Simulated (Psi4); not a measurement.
# SiCl3 (SMILES Cl[Si](Cl)Cl) at UPBE/cc-pVTZ

Aim: the vertical ionisation energy of SiCl3 at UPBE/cc-pVTZ, from 2 runs. 

The calculation is run with Psi4 1.11.

## 1. The molecule

The species is SiCl3 (4 atoms), meant as a doublet with charge 0. SMILES: `Cl[Si](Cl)Cl`. The shape is that of a PBE0-D4/def2-TZVP optimisation.

Bond lengths: Cl1–Si2 2.043 Å, Si2–Cl3 2.043 Å, Si2–Cl4 2.043 Å. Angles: Cl1–Si2–Cl3 109.4°, Cl1–Si2–Cl4 109.4°, Cl3–Si2–Cl4 109.5°.

## 2. The energy at UPBE/cc-pVTZ

File job.in:

```
memory 1600 mb

molecule {
  0 2
  Cl    -2.88145439    -1.11796198     1.94660688
  Si     0.21939720     0.73585935     0.58694893
  Cl     3.20251886    -1.70793447     0.41385002
  Cl    -0.54046167     2.08984812    -2.94740584
  units au
  symmetry c1
}

set {
  basis cc-pVTZ
  reference uks
  puream true
  scf_type pk
  dft_radial_points 99
  dft_spherical_points 590
  maxiter 100
}

result, w = energy("pbe", return_wfn=True)
```

The run is started by

```console
$ psi4 -i job.in -o job.out -n 1
```

job.out:

```text
[...]
  Running in c1 symmetry.
[...]
  Nuclear repulsion =  322.527487457441566
[...]
  Multiplicity = 2
[...]
  Nalpha       = 33
  Nbeta        = 32
[...]
    Number of basis functions: 136
[...]
   @UKS iter   1: -1669.47326436935168    1.09672e-01   3.46835e-03 ADIIS/DIIS
[...]
   @UKS iter   8: -1669.56424479984094   -5.04549e-08   2.82018e-07 DIIS
[...]
   @S^2 Observed:                7.518937867E-01
[...]
    Orbital Energies [Eh]
    ---------------------
    Alpha Occupied:
       1A   -100.720579     2A   -100.720578     3A   -100.720571
       4A    -65.536860     5A     -9.205708     6A     -9.205705
       7A     -9.205701     8A     -7.028460     9A     -7.028458
      10A     -7.028452    11A     -7.022136    12A     -7.022133
      13A     -7.022129    14A     -7.021468    15A     -7.021467
      16A     -7.021462    17A     -5.155442    18A     -3.567617
      19A     -3.566694    20A     -3.566693    21A     -0.803591
      22A     -0.770851    23A     -0.770842    24A     -0.494789
      25A     -0.398082    26A     -0.398068    27A     -0.358430
      28A     -0.328983    29A     -0.328965    30A     -0.310049
      31A     -0.310035    32A     -0.296118    33A     -0.215824
[...]
  @UKS Final Energy: -1669.56424479984094
   => Energetics <=
    Nuclear Repulsion Energy =            322.5274874574415662
    One-Electron Energy =               -2949.9102157252605139
    Two-Electron Energy =                1062.7704955349968259
    DFT Exchange-Correlation Energy =    -104.9520120670187993
    Empirical Dispersion Energy =           0.0000000000000000
    VV10 Nonlocal Energy =                  0.0000000000000000
    Total Energy =                      -1669.5642447998409352
  UHF NO Occupations:
  HONO-2 :   31  A 1.9998564
  HONO-1 :   32  A 1.9994048
[...]
 Multipole Moments:
 ------------------------------------------------------------------------------------
     Multipole            Electronic (a.u.)      Nuclear  (a.u.)        Total (a.u.)
 ------------------------------------------------------------------------------------
 L = 1.  Multiply by 2.5417464519 to convert [e a0] to [Debye]
 Dipole X            :         -0.0515185            0.0921694            0.0406509
 Dipole Y            :         -0.1729734            0.3091565            0.1361831
 Dipole Z            :         -0.1379189            0.2465790            0.1086601
 Magnitude           :                                                    0.1789004
[...]
```

Run time: 1.7 min. Hardware: 1 thread of Intel Xeon Platinum 8259CL at 2.50GHz (Skylake/Cascade Lake), shared host; peak memory 1.2 GiB.

## 3. The singlet cation

File input.in:

```
memory 1600 MB

molecule system {
  1 1
  Cl    -2.88145439    -1.11796198     1.94660688
  Si     0.21939720     0.73585935     0.58694893
  Cl     3.20251886    -1.70793447     0.41385002
  Cl    -0.54046167     2.08984812    -2.94740584
  units au
  symmetry c1
}

set {
  basis                cc-pVTZ
  puream               true
  scf_type             pk
  dft_radial_points    99
  dft_spherical_points 590
}

result = energy('pbe')
```

The run is started by

```console
$ psi4 -i input.in -o input.out -n 1
```

input.out:

```text
[...]
  Running in c1 symmetry.
[...]
  Nuclear repulsion =  322.527487457441566
[...]
  Multiplicity = 1
[...]
  Nalpha       = 32
  Nbeta        = 32
[...]
    Number of basis functions: 136
[...]
   @RKS iter   1: -1669.18420124880208    3.98735e-01   2.76256e-03 DIIS/ADIIS
[...]
   @RKS iter   8: -1669.23687516666018   -2.70375e-07   5.56478e-07 DIIS
[...]
    Orbital Energies [Eh]
    ---------------------
    Doubly Occupied:
       1A   -100.953285     2A   -100.953264     3A   -100.953235
       4A    -65.809767     5A     -9.435145     6A     -9.435128
       7A     -9.435104     8A     -7.259624     9A     -7.259606
      10A     -7.259581    11A     -7.251518    12A     -7.251502
      13A     -7.251477    14A     -7.249837    15A     -7.249819
      16A     -7.249795    17A     -5.423228    18A     -3.838323
      19A     -3.832961    20A     -3.832959    21A     -1.022443
      22A     -0.987921    23A     -0.987901    24A     -0.714865
      25A     -0.614486    26A     -0.614464    27A     -0.571304
      28A     -0.539449    29A     -0.539435    30A     -0.519725
      31A     -0.519705    32A     -0.504998
[...]
  @RKS Final Energy: -1669.23687516666018
   => Energetics <=
    Nuclear Repulsion Energy =            322.5274874574415662
    One-Electron Energy =               -2934.8979999946441239
    Two-Electron Energy =                1047.7309078018097352
    DFT Exchange-Correlation Energy =    -104.5972704312674466
    Empirical Dispersion Energy =           0.0000000000000000
    VV10 Nonlocal Energy =                  0.0000000000000000
    Total Energy =                      -1669.2368751666601838
[...]
 Multipole Moments:
 ------------------------------------------------------------------------------------
     Multipole            Electronic (a.u.)      Nuclear  (a.u.)        Total (a.u.)
 ------------------------------------------------------------------------------------
 L = 1.  Multiply by 2.5417464519 to convert [e a0] to [Debye]
 Dipole X            :          0.0678193            0.0921694            0.1599887
 Dipole Y            :          0.2275280            0.3091565            0.5366846
 Dipole Z            :          0.1817558            0.2465790            0.4283348
 Magnitude           :                                                    0.7050514
[...]
```

Wall time 87 s (1 thread of Intel Xeon Platinum 8259CL at 2.50GHz (Skylake/Cascade Lake), shared host); peak memory 1.2 GiB.

## 4. Outcome

At UPBE/cc-pVTZ:

| quantity | value |
| --- | --- |
| doublet SiCl3: total energy | -1669.56424 Eh |
| doublet SiCl3: dipole moment | 0.45 D |
| doublet SiCl3: HOMO energy (highest over α and β) | -5.87 eV |
| doublet SiCl3: LUMO energy (lowest over α and β) | -4.31 eV |
| doublet SiCl3: ⟨S²⟩ | 0.752 |
| singlet cation: total energy | -1669.23688 Eh |
| singlet cation: HOMO energy | -13.74 eV |
| singlet cation: LUMO energy | -11.78 eV |
| singlet cation: HOMO–LUMO gap | 1.96 eV |
| vertical ionisation energy (to the singlet cation) | 8.908 eV |

In words: Removing an electron at fixed nuclei costs 8.91 eV (860 kJ/mol). Only the singlet of the ionised species was computed; a triplet could lie lower.
